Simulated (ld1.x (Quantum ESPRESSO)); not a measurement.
# Pseudopotential generation for Ga: RRKJ, PBE

Do these settings give a usable potential? It is generated, then checked for transferability, scattering, ghosts and hardness.

Method: ld1.x (Quantum ESPRESSO) 7.5, PBE, scalar-relativistic.

## Step 1: The atom and the settings

The settings as typed:

```
element                 : gallium (Ga, Z = 31)
type                    : norm-conserving RRKJ (Kleinman–Bylander form)
frozen core             : [Ar]
valence charge          : 13
reference configuration : 3d10 4s2 4p0 (charge +1)
partial waves           : 4s (bound): rc 1.75 bohr; 3d (bound): rc 0.75 bohr; 4p (bound, empty): rc 2.05 bohr
local potential         : the p channel
core correction         : Bessel-smoothed model core, default radius (core density twice the valence density)
```

The outer shells as boxes (Hund's rule for the drawing; the calculation is spin-unpolarised):

```
[Ar] core
3d [↑↓][↑↓][↑↓][↑↓][↑↓]
4s [↑↓]
4p [  ][  ][  ]
```

The nodes and maxima of the atom's own shells, from an earlier all-electron run, set the scale for the radii.

All-electron outer shells of the reference configuration (PBE, scalar-relativistic, ld1.x):

```json
{"shell": "3s", "level (eV)": "-156.41", "outermost node (bohr)": "0.27", "outermost maximum (bohr)": "0.56"}
{"shell": "3p", "level (eV)": "-107.14", "outermost node (bohr)": "0.24", "outermost maximum (bohr)": "0.56"}
{"shell": "3d", "level (eV)": "-27.42", "outermost node (bohr)": "–", "outermost maximum (bohr)": "0.53"}
{"shell": "4s", "level (eV)": "-16.33", "outermost node (bohr)": "0.80", "outermost maximum (bohr)": "1.85"}
{"shell": "4p", "level (eV)": "-9.07", "outermost node (bohr)": "0.87", "outermost maximum (bohr)": "2.32"}
```

## Step 2: Generating the potential

Contents of Ga.in:

```
 &input
   title='Ga', zed=31., rel=1, dft='PBE', iswitch=3,
   config='[Ar] 3d10 4s2 4p0',
   nld=3, rlderiv=2.25, eminld=-4.0, emaxld=5.0, deld=0.02
 /
 &inputp
   pseudotype=2, tm=.false., rho0=0.01, lloc=1,
   nlcc=.true., new_core_ps=.true.,
   file_pseudopw='Ga.UPF', file_wfcaegen='ae.wfc', file_wfcncgen='nc.wfc', file_beta='beta', file_chi='chi'
 /
3
4S  1  0   2.00   0.00  1.75  1.75  0.0
3D  3  2  10.00   0.00  0.75  0.75  0.0
4P  2  1   0.00   0.00  2.05  2.05  0.0
 &test
   configts(1)='3d10 4s2 4p0'
 /
```

Launch:

```console
$ ld1.x < Ga.in > Ga.out
```

The output, Ga.out (without the banner and most projector matrices):

```text
     Program LD1 v.7.5
     --------------------------- All-electron run ----------------------------

     Ga
     scalar relativistic calculation

     atomic number is 31.00
     dft =PBE   lsd =0 sic =0 latt =0  beta=0.20 tr2=1.0E-14
     Exchange-correlation= PBE
                           (   1   4   3   4   0   0   0)
     mesh =1205 r(mesh) = 101.09016 a.u. xmin = -7.00 dx = 0.01250
     1 Ry =  13.60569312 eV, c = 137.03599908

     n l     nl                  e(Ry)          e(Ha)          e(eV)
     1 0     1S 1( 2.00)      -752.5018      -376.2509    -10238.3081
     2 0     2S 1( 2.00)       -93.3869       -46.6935     -1270.5938
     2 1     2P 1( 6.00)       -81.3714       -40.6857     -1107.1147
     3 0     3S 1( 2.00)       -11.4956        -5.7478      -156.4063
     3 1     3P 1( 6.00)        -7.8749        -3.9375      -107.1435
     3 2     3D 1(10.00)        -2.0155        -1.0077       -27.4221
     4 0     4S 1( 2.00)        -1.2003        -0.6002       -16.3315
     4 1     4P 1( 0.00)        -0.6665        -0.3332        -9.0678

     final scf error:  8.6E-16 reached in  30 iterations

     Etot =   -3887.461073 Ry,   -1943.730537 Ha,  -52891.602393 eV

     Ekin =    3953.595456 Ry,    1976.797728 Ha,   53791.406505 eV
     Encl =   -9350.328861 Ry,   -4675.164431 Ha, -127217.705088 eV
     Eh   =    1659.851181 Ry,     829.925591 Ha,   22583.425801 eV
     Exc  =    -150.578849 Ry,     -75.289425 Ha,   -2048.729611 eV

     normalization and overlap integrals

     s(1S/1S) =  1.000000  <r> =   0.0486  <r2> =    0.0032  r(max) =   0.0319
     s(2S/2S) =  1.000000  <r> =   0.2178  <r2> =    0.0560  r(max) =   0.1833
     s(2P/2P) =  1.000000  <r> =   0.1907  <r2> =    0.0446  r(max) =   0.1464
     s(3S/3S) =  1.000000  <r> =   0.6519  <r2> =    0.4907  r(max) =   0.5647
     s(3P/3P) =  1.000000  <r> =   0.6792  <r2> =    0.5443  r(max) =   0.5647
     s(3D/3D) =  1.000000  <r> =   0.8075  <r2> =    0.8524  r(max) =   0.5305
     s(4S/4S) =  1.000000  <r> =   2.2170  <r2> =    5.6519  r(max) =   1.8515
     s(4P/4P) =  1.000000  <r> =   2.8611  <r2> =    9.5287  r(max) =   2.3187

     ------------------------ End of All-electron run ------------------------

     --------------------- Generating NC pseudopotential ---------------------

      Generating local pot.: lloc=1, matching radius rcloc =   2.0500

      Computing core charge for nlcc:

       r > 0.31 : true rho core
      Core charge pseudized with two Bessel functions
      Integrated core pseudo-charge :  14.62

      Wfc   4S  rcut= 1.761  Estimated cut-off energy=       14.08 Ry
      Using 4 Bessel functions for this wfc, rho(0) = 0.010
      This function has    0 nodes for 0 < r <    1.761

      Wfc   3D  rcut= 0.753  Estimated cut-off energy=      409.49 Ry
      This function has    0 nodes for 0 < r <    0.753

     ------------------- End of pseudopotential generation -------------------

     [... the all-electron block is printed once more ...]


     Computing logarithmic derivative in   2.24742
     Computing logarithmic derivative in   2.24742
     Computing the partial wave expansion
     R is outside the sphere for l=    0 j= 0.00
       no projector for channel:   1
     R is outside the sphere for l=    2 j= 0.00

     ---------------------- Testing the pseudopotential ----------------------

     Ga
     scalar relativistic calculation

     atomic number is 31.00   valence charge is 13.00
     dft =PBE   lsd =0 sic =0 latt =0  beta=0.20 tr2=1.0E-14
     mesh =1205 r(mesh) = 101.09016 xmin = -7.00 dx = 0.01250

     n l     nl             e AE (Ry)        e PS (Ry)    De AE-PS (Ry)
     3 2     3D   1(10.00)       -2.01549       -2.01549        0.00000
     1 0     4S   1( 2.00)       -1.20034       -1.20034        0.00000
     2 1     4P   1( 0.00)       -0.66647       -0.66647       -0.00000

     eps = 6.4E-15  iter =  3

     Etot =   -3887.461073 Ry,   -1943.730537 Ha,  -52891.602393 eV
     Etotps =  -215.936813 Ry,    -107.968406 Ha,   -2937.970010 eV

     Ekin =     235.029480 Ry,     117.514740 Ha,    3197.738973 eV
     Encl =    -253.198257 Ry,    -126.599128 Ha,   -3444.937783 eV
     Ehrt =     136.445085 Ry,      68.222543 Ha,    1856.429960 eV
     Ecxc =     -89.756838 Ry,     -44.878419 Ha,   -1221.203987 eV
     (Ecc =     -60.096010 Ry,     -30.048005 Ha,    -817.647867 eV)
     Epseu=    -244.456283 Ry,    -122.228142 Ha,   -3325.997173 eV

     ---------------------- End of pseudopotential test ----------------------
```

Run time: 1.5 s. Hardware: 1 thread, shared host. (Generation and the later configuration tests together.)

Partial waves on a coarse radial grid (AE all-electron, PS pseudo):

```csv
r (bohr),4p AE,4p PS,4s AE,4s PS
0.103,0.1475,0.0025,0.1476,0.0254
0.205,0.0505,0.0098,0.1334,0.0484
0.308,-0.1226,0.0221,-0.1237,0.0687
0.410,-0.2274,0.0392,-0.2976,0.0877
0.513,-0.2485,0.0615,-0.3299,0.1097
0.615,-0.2085,0.0887,-0.2569,0.1392
0.718,-0.1328,0.1212,-0.1265,0.1813
0.820,-0.0420,0.1582,0.0228,0.2373
0.923,0.0535,0.2002,0.1719,0.3070
1.025,0.1451,0.2456,0.3062,0.3847
1.128,0.2307,0.2944,0.4231,0.4653
1.230,0.3071,0.3442,0.5186,0.5406
1.332,0.3744,0.3938,0.5946,0.6058
1.435,0.4331,0.4419,0.6529,0.6582
1.538,0.4829,0.4862,0.6948,0.6968
1.640,0.5240,0.5249,0.7220,0.7224
1.743,0.5577,0.5579,0.7373,0.7373
1.845,0.5841,0.5841,0.7422,0.7422
1.948,0.6043,0.6043,0.7385,0.7385
2.050,0.6185,0.6185,0.7277,0.7277
2.153,0.6276,0.6276,0.7112,0.7112
2.255,0.6319,0.6319,0.6903,0.6903
2.358,0.6323,0.6323,0.6658,0.6658
2.460,0.6290,0.6290,0.6389,0.6389
2.562,0.6228,0.6228,0.6103,0.6103
2.665,0.6137,0.6137,0.5803,0.5803
```

## Step 3: Transferability test

Contents of Ga.test.in:

```
 &input
   title='Ga', zed=31., rel=1, dft='PBE', iswitch=2,
   config='[Ar] 3d10 4s2 4p0'
 /
 &test
   file_pseudo='Ga.UPF', nconf=8,
   configts(1)='3d10 4s2 4p0',
   configts(2)='3d10 4s2 4p1',
   configts(3)='3d10 4s1 4p0',
   configts(4)='3d10 4s0 4p0',
   configts(5)='3d9 4s2 4p1',
   configts(6)='3d9 4s2 4p2',
   configts(7)='3d10 4s0 4p3',
   configts(8)='3d9 4s0 4p0'
 /
```

Launch:

```console
$ ld1.x < Ga.test.in > Ga.test.out
```

Ga.test.out, the pseudopotential blocks, each with the warnings that came before it:

```text
     ---------------------- Testing the pseudopotential ----------------------

     Ga
     scalar relativistic calculation

     atomic number is 31.00   valence charge is 13.00
     dft =PBE   lsd =0 sic =0 latt =0  beta=0.20 tr2=1.0E-14
     mesh =1205 r(mesh) = 101.09016 xmin = -7.00 dx = 0.01250

     n l     nl             e AE (Ry)        e PS (Ry)    De AE-PS (Ry)
     3 2     3D   1(10.00)       -2.01549       -2.01549        0.00000
     1 0     4S   1( 2.00)       -1.20034       -1.20034        0.00000
     2 1     4P   1( 0.00)       -0.66647       -0.66647       -0.00000

     eps = 2.6E-15  iter = 19

     Etot =   -3887.461073 Ry,   -1943.730537 Ha,  -52891.602393 eV
     Etotps =  -215.936815 Ry,    -107.968407 Ha,   -2937.970035 eV

     Ekin =     235.029479 Ry,     117.514739 Ha,    3197.738965 eV
     Encl =    -253.198258 Ry,    -126.599129 Ha,   -3444.937791 eV
     Ehrt =     136.445086 Ry,      68.222543 Ha,    1856.429970 eV
     Ecxc =     -89.756838 Ry,     -44.878419 Ha,   -1221.203989 eV
     (Ecc =     -60.096010 Ry,     -30.048005 Ha,    -817.647867 eV)
     Epseu=    -244.456285 Ry,    -122.228142 Ha,   -3325.997191 eV

     ---------------------- End of pseudopotential test ----------------------

     ---------------------- Testing the pseudopotential ----------------------

     Ga
     [...]
     n l     nl             e AE (Ry)        e PS (Ry)    De AE-PS (Ry)
     3 2     3D   1(10.00)       -1.40782       -1.41034        0.00251
     1 0     4S   1( 2.00)       -0.65769       -0.65719       -0.00050
     2 1     4P   1( 1.00)       -0.18956       -0.18943       -0.00013

     eps = 7.0E-15  iter = 23

     Etot =   -3887.879138 Ry,   -1943.939569 Ha,  -52897.290452 eV
     Etotps =  -216.354769 Ry,    -108.177385 Ha,   -2943.656595 eV
     dEtot_ae =      -0.418065 Ry
     dEtot_ps =      -0.417954 Ry,   Delta E=      -0.000110 Ry

     [...]
     ---------------------- End of pseudopotential test ----------------------

     ---------------------- Testing the pseudopotential ----------------------

     Ga
     [...]
     n l     nl             e AE (Ry)        e PS (Ry)    De AE-PS (Ry)
     3 2     3D   1(10.00)       -2.89274       -2.88993       -0.00280
     1 0     4S   1( 1.00)       -1.91606       -1.91856        0.00251
     2 1     4P   1( 0.00)       -1.30377       -1.30602        0.00225

     eps = 1.7E-15  iter = 24

     Etot =   -3885.908206 Ry,   -1942.954103 Ha,  -52870.474558 eV
     Etotps =  -214.382513 Ry,    -107.191256 Ha,   -2916.822679 eV
     dEtot_ae =       1.552867 Ry
     dEtot_ps =       1.554302 Ry,   Delta E=      -0.001435 Ry

     [...]
     ---------------------- End of pseudopotential test ----------------------

     Warning: n=3, l=2 expected 0 nodes, found 1
     ---------------------- Testing the pseudopotential ----------------------

     Ga
     [...]
     n l     nl             e AE (Ry)        e PS (Ry)    De AE-PS (Ry)
     3 2     3D   1(10.00)       -3.85756       -3.84605       -0.01152  !
     1 0     4S   1( 0.00)       -2.68834       -2.69133        0.00299
     2 1     4P   1( 0.00)       -1.99942       -2.00491        0.00549  !

     eps = 2.2E-16  iter = 12

     Etot =   -3883.609747 Ry,   -1941.804873 Ha,  -52839.202424 eV
     Etotps =  -212.080771 Ry,    -106.040385 Ha,   -2885.505882 eV
     dEtot_ae =       3.851327 Ry
     dEtot_ps =       3.856044 Ry,   Delta E=      -0.004717 Ry

     [...]
     ---------------------- End of pseudopotential test ----------------------

     ---------------------- Testing the pseudopotential ----------------------

     Ga
     [...]
     n l     nl             e AE (Ry)        e PS (Ry)    De AE-PS (Ry)
     3 2     3D   1( 9.00)       -2.71320       -2.85843        0.14524  !
     1 0     4S   1( 2.00)       -1.42025       -1.41772       -0.00253
     2 1     4P   1( 1.00)       -0.81681       -0.81502       -0.00179

     eps = 9.5E-15  iter = 15

     Etot =   -3885.843536 Ry,   -1942.921768 Ha,  -52869.594673 eV
     Etotps =  -214.250023 Ry,    -107.125012 Ha,   -2915.020070 eV
     dEtot_ae =       1.617538 Ry
     dEtot_ps =       1.686791 Ry,   Delta E=      -0.069254 Ry

     [...]
     ---------------------- End of pseudopotential test ----------------------

     ---------------------- Testing the pseudopotential ----------------------

     Ga
     [...]
     n l     nl             e AE (Ry)        e PS (Ry)    De AE-PS (Ry)
     3 2     3D   1( 9.00)       -2.06260       -2.20911        0.14651  !
     1 0     4S   1( 2.00)       -0.83426       -0.83294       -0.00132
     2 1     4P   1( 2.00)       -0.28571       -0.28461       -0.00110

     eps = 3.3E-15  iter = 23

     Etot =   -3886.386008 Ry,   -1943.193004 Ha,  -52876.975387 eV
     Etotps =  -214.790977 Ry,    -107.395488 Ha,   -2922.380117 eV
     dEtot_ae =       1.075065 Ry
     dEtot_ps =       1.145838 Ry,   Delta E=      -0.070773 Ry

     [...]
     ---------------------- End of pseudopotential test ----------------------

     ---------------------- Testing the pseudopotential ----------------------

     Ga
     [...]
     n l     nl             e AE (Ry)        e PS (Ry)    De AE-PS (Ry)
     3 2     3D   1(10.00)       -1.67078       -1.67360        0.00282
     1 0     4S   1( 0.00)       -0.80735       -0.80787        0.00051
     2 1     4P   1( 3.00)       -0.29537       -0.29538        0.00001

     eps = 5.8E-15  iter = 22

     Etot =   -3886.896388 Ry,   -1943.448194 Ha,  -52883.919461 eV
     Etotps =  -215.371575 Ry,    -107.685788 Ha,   -2930.279561 eV
     dEtot_ae =       0.564685 Ry
     dEtot_ps =       0.565239 Ry,   Delta E=      -0.000554 Ry

     [...]
     ---------------------- End of pseudopotential test ----------------------

     ---------------------- Testing the pseudopotential ----------------------

     Ga
     [...]
     n l     nl             e AE (Ry)        e PS (Ry)    De AE-PS (Ry)
     3 2     3D   1( 9.00)       -5.56487       -5.68171        0.11683  !
     1 0     4S   1( 0.00)       -3.74360       -3.72526       -0.01834  !
     2 1     4P   1( 0.00)       -2.94776       -2.95146        0.00370

     eps = 2.5E-15  iter =  9

     Etot =   -3878.914899 Ry,   -1939.457449 Ha,  -52775.325765 eV
     Etotps =  -207.336264 Ry,    -103.668132 Ha,   -2820.953577 eV
     dEtot_ae =       8.546175 Ry
     dEtot_ps =       8.600551 Ry,   Delta E=      -0.054377 Ry

     [...]
     ---------------------- End of pseudopotential test ----------------------
```

Energies count from the reference configuration 3d10 4s2 4p0; the error is all-electron less pseudo. A star marks tests that logged a warning.

| valence configuration | charge | ΔE all-electron (eV) | error AE − PS (meV) |
| --- | --- | --- | --- |
| 3d10 4s2 4p1 | 0 | -5.688 | -1.5 |
| 3d10 4s1 4p0 | +2 | 21.128 | -20 |
| 3d10 4s0 4p0 * | +3 | 52.400 | -64 |
| 3d9 4s2 4p1 | +1 | 22.008 | -942 |
| 3d9 4s2 4p2 | 0 | 14.627 | -963 |
| 3d10 4s0 4p3 | 0 | 7.683 | -7.5 |
| 3d9 4s0 4p0 | +4 | 116.277 | -740 |

## Step 4: Scattering by logarithmic derivatives

Taken from the files of the generation run. The phase is arctan(r·u′/u) with u = r·R, unwrapped, with energies in Ry. A pole is an energy at which the radial function vanishes at the test radius. The pseudo phase is shifted by a multiple of π to meet the all-electron one at the reference energy. Levels narrower than the energy grid can be missing from the poles. The last column is the largest difference on the grid between −1 and +1 Ry.

| channel | radius (bohr) | reference (Ry) | poles AE | poles PS | window around the reference with phases within 0.05 rad (Ry) | largest difference near zero (rad) |
| --- | --- | --- | --- | --- | --- | --- |
| s | 2.25 | -1.20 | 0.86 | 1.03 | below 2.7 | 0.016 |
| p | 2.25 | -0.67 | 2.18 | 2.05 | below 4.0 | 0.007 |
| d | 2.25 | -2.02 | -1.93, 4.49 | -1.93 | below -0.4 | 0.326 |

Phases (rad) along the scan:

```csv
E (Ry),d AE,d PS,p AE,p PS
-4.00,1.333,1.336,1.302,1.300
-3.52,1.312,1.316,1.275,1.273
-3.04,1.282,1.287,1.239,1.237
-2.56,1.218,1.226,1.189,1.187
-2.08,-0.177,-0.157,1.111,1.109
-1.60,-1.798,-1.787,0.977,0.976
-1.12,-1.887,-1.867,0.702,0.701
-0.64,-1.964,-1.930,0.061,0.061
-0.16,-2.071,-2.006,-0.762,-0.765
0.32,-2.253,-2.117,-1.173,-1.178
0.80,-2.629,-2.303,-1.358,-1.364
1.28,-3.357,-2.653,-1.460,-1.469
1.76,-4.010,-3.259,-1.527,-1.538
2.24,-4.324,-3.855,-1.577,-1.591
2.72,-4.482,-4.193,-1.618,-1.637
3.20,-4.574,-4.373,-1.656,-1.682
3.68,-4.637,-4.479,-1.694,-1.731
4.16,-4.685,-4.549,-1.735,-1.794
4.64,-4.724,-4.599,-1.786,-1.887
```

## Step 5: Cutoff and ghost test in a Bessel basis

A separate test, outside the generator: the pseudo-atom's Hamiltonian at the reference potential is diagonalised in spherical Bessel functions j_l(qr) that vanish at 20 bohr, with q² up to the cutoff.

All-electron valence levels (Ry): 4s -1.2003, 3d -2.0155, 4p -0.6665. The lowest levels of each channel (Ry) by cutoff; the last column sums, over occupied levels, occupation times the distance from the level at 400 Ry. A positive value at high cutoff is not a bound level.

```csv
cutoff (Ry),s #1,s #2,d #1,p #1,f #1,Σ f·Δε (mRy)
8,-3.2971,-1.1060,-0.1993,-0.6611,-0.0486,18350.5
18,-5.6104,-1.1807,-0.1996,-0.6663,-0.0486,18198.3
35,-7.6411,-1.1954,-0.2009,-0.6664,-0.0486,18156.1
55,-9.8043,-1.2003,-0.2053,-0.6665,-0.0486,18103.0
90,-9.8580,-1.2004,-0.2435,-0.6665,-0.0486,17720.7
140,-9.8608,-1.2004,-1.2516,-0.6665,-0.0486,7639.8
230,-9.8613,-1.2004,-1.9876,-0.6665,-0.0486,279.8
300,-9.8614,-1.2004,-2.0152,-0.6665,-0.0486,3.2
400,-9.8615,-1.2004,-2.0155,-0.6665,-0.0486,0.0
```

The sum stays within 10 mRy from 300 Ry and within 1 mRy only somewhere over 300 Ry. The sum leaves out empty levels, which can need more. Ghost test: ghost state, bound below the all-electron valence or empty levels of the same l: s at -134.2 eV.

## Step 6: Outcome

| quantity | value |
| --- | --- |
| cutoffs for 10 and 1 mRy, occupied levels | 300 Ry and over 300 Ry |
| bound ghosts | s at -134.17 eV |
| largest test error (AE − PS) | -963 meV, for 3d9 4s2 4p2 |
| largest phase difference near zero energy, channels read | 0.326 rad |

**Reading.** A bound ghost (s) makes it unfit for use: electrons can fall into a state that the atom doesn't have. The worst unpolarised test, 3d9 4s2 4p2, is off by 963 meV on 14.6 eV; by total energies transferability rates as poor. By its cutoff, 300 Ry for the looser tolerance, it is very hard. The tighter tolerance needs over 300 Ry, and converged work needs a cutoff nearer that. The slowest occupied level is 3d: taken alone it needs 300 Ry to come within 1 mRy, against 45 Ry for 4s. Near zero energy the largest phase difference among the channels read is 0.33 rad, in the d channel.
